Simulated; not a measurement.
# Zn2Cd3O5: the cost of one run

Program: an electronic-structure code. Level of theory: DFT PBE, scalar-relativistic, plane waves, PAW. These are calculated values, not measurements.

1 further run of the same task is left out (it didn't finish).

## (1) The structure to begin with

The structure is tetragonal, space group I-4m2 (No. 119). The conventional cell has a = 3.454 Å, b = 3.454 Å, c = 24.974 Å, α = 90.00°, β = 90.00°, γ = 90.00°. Zn (site symmetry 2mm) has 4 O at 2.02 Å as nearest neighbours. Around Cd (site symmetry -4m2) lie 4 O at 2.21 Å. Cd (site symmetry 2mm) has 4 O at 2.21 Å as nearest neighbours. O (site symmetry 2mm) is surrounded by 2 Zn at 2.02 Å and 2 Cd at 2.21 Å. Around O (site symmetry -4m2) lie 4 Cd at 2.21 Å.

As a file:

```xyz
10
Lattice="-1.7268 1.7268 12.4868 1.7268 -1.7268 12.4868 1.7268 1.7268 -12.4868" Properties=species:S:1:pos:R:3 pbc="T T T"
Zn    0.0000    0.0000   14.9188
Zn    0.0000    0.0000   10.0547
Cd    0.0000    0.0000    0.0000
Cd    0.0000    0.0000    4.8629
Cd    0.0000    0.0000   20.1106
O     0.0000    1.7268    3.4770
O     1.7268    0.0000    6.2434
O     0.0000    1.7268    9.0098
O     1.7268    0.0000   11.1013
O     1.7268    0.0000    1.3855
```

It is the end of an earlier relaxation with the same method, from a generated guess; it is a trial structure. At a tolerance of 0.05 Å it has space group I-4m2 (No. 119); it has 14.89 Å³/atom, an uncorrected energy of -1.14 eV/atom over the elements.

## (2) Bands, states and charges

File input.yaml:

```yaml
crystal:
  lattice:
    - [-1.7268371343, 1.7268371343, 12.4867601177]
    - [1.7268371343, -1.7268371343, 12.4867601177]
    - [1.7268371343, 1.7268371343, -12.4867601177]
  atoms:
    - { symbol: Zn, position: [0.597383787, 0.597383787, 0.0] }
    - { symbol: Zn, position: [0.402616213, 0.402616213, 0.0] }
    - { symbol: Cd, position: [0.0, 0.0, 0.0] }
    - { symbol: Cd, position: [0.1947238873, 0.1947238873, 0.0] }
    - { symbol: Cd, position: [0.8052761127, 0.8052761127, 0.0] }
    - { symbol: O, position: [0.6392272901, 0.1392272901, 0.5] }
    - { symbol: O, position: [0.25, 0.75, 0.5] }
    - { symbol: O, position: [0.8607727099, 0.3607727099, 0.5] }
    - { symbol: O, position: [0.4445215404, 0.9445215404, 0.5] }
    - { symbol: O, position: [0.0554784596, 0.5554784596, 0.5] }
basis:
  ecutwfc: 420
kpoints:
  mp_grid: { grid: [16, 16, 16] }
  band_path:
    path:
      - [[0.0, 0.0, 0.0], [0.0, 0.0, 0.5], [0.25, 0.25, 0.25], [0.0, 0.5, 0.0], [0.0, 0.0, 0.0], [0.5, 0.5, -0.5], [0.25478127, 0.74521873, -0.25478127]]
      - [[-0.25478127, 0.25478127, 0.25478127], [0.0, 0.0, 0.0]]
      - [[0.0, 0.0, 0.5], [-0.00956254, 0.00956254, 0.5]]
      - [[0.5, 0.5, -0.00956254], [0.5, 0.5, -0.5]]
    npoints: 14
hamiltonian:
  xc: pbe
scf:
  occupations: { method: gaussian, width: 0.1 }
  n_extra_bands: 25
output:
  forces: true
  stress: true
  eigenvalues: true
  populations: true
  dos: { projected: true, de: 0.02, nscf_kmesh: { grid: [20, 20, 20] } }
  bader: true
  write_density: true
  write_potential: true
  elf: true
  volumetric_format: npy
```

The run is started by

```console
$ dft run input.yaml --threads 4 --pin off --max-ram 8192MiB --backend cpu --events-out ev --progress --plain --runs-dir out
```

**Question.** How long does this run take on 4 threads of Intel Xeon 6975P-C (Granite Rapids), shared host, and how much memory does it need?

About 3 min, with a peak of 4.6 GiB.
